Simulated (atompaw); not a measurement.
**A PAW (atompaw) potential for Zr, from input to tests**

Do these settings give a usable potential? It is generated, then checked for scattering, ghosts and hardness.

The numbers are computed with atompaw 4.2.0.5 (PBE, scalar-relativistic, spin-unpolarised reference atom).

## (1) Starting point

The settings as typed:

```
element                 : zirconium (Zr, Z = 40)
type                    : PAW
frozen core             : [Kr]
valence charge          : 4
reference configuration : 4d3 5s1 5p0
partial waves           : 5s (bound): rc 3.00 bohr; 5s channel at 2.8 Ry: rc 2.85 bohr; 5p (bound, empty): rc 3.00 bohr; 5p channel at 0.3 Ry: rc 3.00 bohr; 4d (bound): rc 3.00 bohr; 4d channel at 2.9 Ry: rc 1.85 bohr
local potential         : ultrasoft scheme with l = 3 at 0 Ry, radius 3.00 bohr
core correction         : smooth core density matched at 1.90 bohr
augmentation charge     : sinc compensation charge, radius 2.50 bohr; PAW radius 3.00 bohr; waves and projectors: custom polynom vanderbiltortho
```

The nodes and maxima of the atom's own shells, from an earlier all-electron run, set the scale for the radii.

All-electron outer shells of the reference configuration (PBE, scalar-relativistic, ld1.x):

| shell | level (eV) | outermost node (bohr) | outermost maximum (bohr) |
| --- | --- | --- | --- |
| 4s | -52.42 | 0.55 | 1.08 |
| 4p | -30.51 | 0.56 | 1.19 |
| 5s | -3.84 | 1.48 | 3.23 |
| 4d | -2.33 | 0.58 | 1.65 |
| 5p | -1.18 | 1.72 | 4.42 |

## (2) Generation

Zr.input

```
Zr 40
GGA-PBE scalarrelativistic loggrid 1500 logderivrange -2 5 176
5 5 4 0 0 0
5 0 1
5 1 0
4 2 3
0 0 0
c
c
c
c
v
c
c
c
v
c
v
2
3.00 2.50 3.00 1.90
y
2.8
n
y
0.3
n
y
2.9
n
custom polynom vanderbiltortho sinc
3 0 ultrasoft
3.00
2.85
3.00
3.00
3.00
1.85
PWSCFOUT
UPFDX 0.0125d0 UPFXMIN -7.d0 UPFZMESH 40.d0
END
```

The run is started by

```console
$ atompaw < Zr.input > Zr.log
```

What the program wrote to the file Zr (summary file):

```text
 Completed calculations for Zr (AE)

 Exchange-correlation type: GGA, Perdew-Burke-Ernzerhof

 Radial integration grid is logarithmic 
 r0 =   2.1400192E-04 h =   8.5600766E-03   n =      1500 rmax =   8.0000000E+01

 Scalar relativistic calculation

 AEatom converged in  36 iterations
   nz     =  40.00
   delta  =       2.851896768323E-15

 All Electron Orbital energies:         
  n  l      occupancy      energy
  1  0      2.0000000E+00 -1.3099713E+03
  2  0      2.0000000E+00 -1.8136452E+02
  3  0      2.0000000E+00 -2.9587151E+01
  4  0      2.0000000E+00 -3.8528966E+00
  5  0      1.0000000E+00 -2.8242598E-01
  2  1      6.0000000E+00 -1.6171275E+02
  3  1      6.0000000E+00 -2.3184397E+01
  4  1      6.0000000E+00 -2.2425337E+00
  5  1      0.0000000E+00 -8.6358838E-02
  3  2      1.0000000E+01 -1.2676719E+01
  4  2      3.0000000E+00 -1.7152292E-01

 Total energy
   Total                    :    -7196.97420693959702

 ---
 Completed calculations for Zr (SC)

 Exchange-correlation type: GGA, Perdew-Burke-Ernzerhof

 Radial integration grid is logarithmic 
 r0 =   2.1400192E-04 h =   8.5600766E-03   n =      1500 rmax =   8.0000000E+01

 Scalar relativistic calculation

 SCatom converged in   4 iterations
   nz     =  40.00
   delta  =       9.956555975219E-16

 Valence Electron Orbital energies:         
  n  l      occupancy      energy
   5  0      1.0000000E+00 -2.8242598E-01
   5  1      0.0000000E+00 -8.6358839E-02
   4  2      3.0000000E+00 -1.7152291E-01

 Total energy
   Total                    :    -7196.97420693568347
   Valence                  :     -230.43645343151852

 PAW parameters: 
       lmax =            2
         rc =    3.0145451773161365     
        irc =         1117
   rc_shape =    2.5185249065646618     
    rc_vloc =    3.0145451773161365     
    rc_core =    1.9150124941072473     
   Vloc: Non norm-conserving form with l= 3;e=   0.0000E+00
   Projector type: polynomial pseudization + Vanderbilt ortho.
   Sinc^2 compensation charge shape zeroed at   2.5185E+00

 Number of basis functions     6
 No.   n  nodes  l      Energy         Cp coeff         Occ
  1    5    4    0   -0.2824260E+00  0.2085642E+02  0.1000000E+01
  2  999    5    0    0.2800000E+01  0.2064454E+00  0.0000000E+00
  3    5    3    1   -0.8635884E-01  0.4621987E+04  0.0000000E+00
  4  999    4    1    0.3000000E+00  0.3640068E+03  0.0000000E+00
  5    4    1    2   -0.1715229E+00 -0.3571099E+01  0.3000000E+01
  6  999    2    2    0.2900000E+01 -0.4792254E+00  0.0000000E+00

 Eigenvalues of overlap operator (in the basis of projectors):
    1        6.21025655E-02
    2        1.52936878E+00
    3        2.78669637E+00
    4        6.68088096E+00
    5        1.65236812E+01
    6        9.26857731E+03

 Orbital leakage outside PAW augmentation regions
   orb  is_core?  %out_of_sphere
   1 0    T           0.00
   2 0    T           0.00
   3 0    T           0.00
   4 0    T           0.14
   5 0    F          71.36
   2 1    T          -0.00
   3 1    T           0.00
   4 1    T           0.80
   5 1    F          91.39
   3 2    T           0.00
   4 2    F          27.61

 Summary of PAW energies
   Total valence energy     :   -230.43645487995252
   Smooth energy            :     -0.78295563554813
   One center               :   -229.65349924440440
   Smooth kinetic           :      3.39021441055591
   Vloc energy              :     -0.00426889224992
   Smooth exch-corr         :     -7.99081977949127
   One-center xc            :   -219.97643152834814
```

Wall time 4.1 s (1 thread of AMD EPYC 9R45, shared host).

All-electron and pseudo partial waves u(r) = r·R(r), from the program's wave files:

| r (bohr) | 5p AE | 5p PS | 4d AE | 4d PS |
| --- | --- | --- | --- | --- |
| 0.115 | -0.0528 | -0.0005 | -0.1144 | 0.0003 |
| 0.231 | 0.0612 | -0.0020 | -0.2629 | 0.0028 |
| 0.346 | 0.1016 | -0.0042 | -0.2622 | 0.0091 |
| 0.462 | 0.0582 | -0.0069 | -0.1548 | 0.0210 |
| 0.577 | -0.0163 | -0.0097 | -0.0065 | 0.0396 |
| 0.692 | -0.0871 | -0.0120 | 0.1444 | 0.0655 |
| 0.808 | -0.1394 | -0.0133 | 0.2808 | 0.0991 |
| 0.923 | -0.1687 | -0.0131 | 0.3933 | 0.1394 |
| 1.038 | -0.1772 | -0.0108 | 0.4819 | 0.1856 |
| 1.154 | -0.1683 | -0.0060 | 0.5483 | 0.2365 |
| 1.269 | -0.1464 | 0.0017 | 0.5942 | 0.2894 |
| 1.385 | -0.1151 | 0.0127 | 0.6239 | 0.3429 |
| 1.500 | -0.0783 | 0.0270 | 0.6401 | 0.3937 |
| 1.615 | -0.0382 | 0.0446 | 0.6461 | 0.4403 |
| 1.731 | 0.0035 | 0.0655 | 0.6442 | 0.4809 |
| 1.846 | 0.0449 | 0.0890 | 0.6366 | 0.5134 |
| 1.962 | 0.0855 | 0.1152 | 0.6247 | 0.5373 |
| 2.077 | 0.1241 | 0.1428 | 0.6099 | 0.5518 |
| 2.192 | 0.1607 | 0.1716 | 0.5931 | 0.5576 |
| 2.308 | 0.1953 | 0.2010 | 0.5748 | 0.5554 |
| 2.423 | 0.2272 | 0.2298 | 0.5559 | 0.5466 |
| 2.538 | 0.2566 | 0.2576 | 0.5367 | 0.5331 |
| 2.654 | 0.2839 | 0.2841 | 0.5173 | 0.5162 |
| 2.769 | 0.3085 | 0.3086 | 0.4981 | 0.4979 |
| 2.885 | 0.3310 | 0.3310 | 0.4791 | 0.4791 |
| 3.000 | 0.3511 | 0.3511 | 0.4606 | 0.4606 |

## (3) Does it scatter like the atom?

Taken from the files of the generation run. The phase is arctan(r·u′/u) with u = r·R, unwrapped, with energies in Ry. A pole is an energy at which the radial function vanishes at the test radius. The pseudo phase is shifted by a multiple of π to meet the all-electron one at the reference energy. Levels narrower than the energy grid can be missing from the poles. The last column is the largest difference on the grid between −1 and +1 Ry.

```tsv
channel	radius (bohr)	reference (Ry)	poles AE	poles PS	window around the reference with phases within 0.05 rad (Ry)	largest difference near zero (rad)
s	3.02	-0.28	1.77	1.20, 1.80	below 1.2	0.014
p	3.02	-0.09	2.77	-1.75, 2.87	-1.6 to 4.5	0.001
d	3.02	-0.17	0.26, 4.66	0.27, 4.72	the whole range	0.003
```

Phases (rad) along the scan:

| E (Ry) | s AE | s PS | d AE | d PS |
| --- | --- | --- | --- | --- |
| -2.00 | 1.288 | 1.284 | 1.327 | 1.328 |
| -1.52 | 1.224 | 1.220 | 1.284 | 1.285 |
| -1.04 | 1.103 | 1.099 | 1.200 | 1.201 |
| -0.56 | 0.785 | 0.783 | 0.911 | 0.913 |
| -0.08 | -0.297 | -0.299 | -1.147 | -1.147 |
| 0.40 | -1.155 | -1.163 | -1.637 | -1.635 |
| 0.88 | -1.403 | -1.417 | -1.796 | -1.793 |
| 1.36 | -1.512 | -4.623 | -1.980 | -1.974 |
| 1.84 | -1.579 | -4.718 | -2.455 | -2.442 |
| 2.32 | -1.631 | -4.772 | -3.763 | -3.756 |
| 2.80 | -1.682 | -4.823 | -4.349 | -4.349 |
| 3.28 | -1.742 | -4.883 | -4.531 | -4.531 |
| 3.76 | -1.831 | -4.970 | -4.620 | -4.618 |
| 4.24 | -2.013 | -5.143 | -4.675 | -4.672 |
| 4.72 | -2.606 | -5.695 | -4.718 | -4.713 |

## (4) Cutoff and ghost test in a Bessel basis

This step uses the generator's waves and projectors in a separate script. Basis: spherical Bessel functions vanishing at 20 bohr, q² up to the cutoff; potential fixed at the reference.

All-electron valence levels (Ry): 5s -0.2824, 5p -0.0864, 4d -0.1715. The lowest levels of each channel (Ry) by cutoff; the last column sums, over occupied levels, occupation times the distance from the level at 400 Ry. A positive value at high cutoff is not a bound level.

| cutoff (Ry) | s #1 | p #1 | p #2 | d #1 | f #1 | Σ f·Δε (mRy) |
| --- | --- | --- | --- | --- | --- | --- |
| 8 | -0.2823 | -1.5857 | -0.0862 | -0.1678 | 0.0969 | 11.2 |
| 10 | -0.2824 | -1.7340 | -0.0863 | -0.1709 | 0.0969 | 2.0 |
| 12 | -0.2824 | -1.7785 | -0.0863 | -0.1711 | 0.0969 | 1.4 |
| 18 | -0.2824 | -1.7891 | -0.0863 | -0.1715 | 0.0969 | 0.2 |
| 21 | -0.2824 | -1.7891 | -0.0863 | -0.1715 | 0.0969 | 0.1 |
| 25 | -0.2824 | -1.7891 | -0.0863 | -0.1715 | 0.0969 | 0.1 |
| 400 | -0.2824 | -1.7892 | -0.0863 | -0.1715 | 0.0969 | 0.0 |

The sum stays within 10 mRy from 10 Ry and within 1 mRy from 18 Ry. The sum leaves out empty levels, which can need more. Ghost test: ghost state, bound below the all-electron valence or empty levels of the same l: p at -24.3 eV.

## (5) Summary of results

| quantity | value |
| --- | --- |
| cutoffs for 10 and 1 mRy, occupied levels | 10 Ry and 18 Ry |
| bound ghosts | p at -24.34 eV |
| largest phase difference near zero energy, channels read | 0.014 rad |
| lowest eigenvalue of the overlap (Bessel basis) | 0.207 (s) |
| share of valence orbitals outside the PAW sphere | 5s 71 %, 5p 91 %, 4d 28 % |
| UPF file | written |

A bound ghost (p) makes it unfit for use: electrons can fall into a state that the atom doesn't have. By its cutoff, 10 Ry for the looser tolerance, it is soft on the atom. The slowest occupied level is 4d: taken alone it needs 10 Ry to come within 1 mRy, against 6 Ry or less for 5s. Near zero energy the phases of the channels with partial waves agree within 0.014 rad. The pseudo curves have poles with no partner nearby in the atom's: s at 1.20 Ry, p at -1.75 Ry. At positive energy that is a spurious or a displaced resonance.
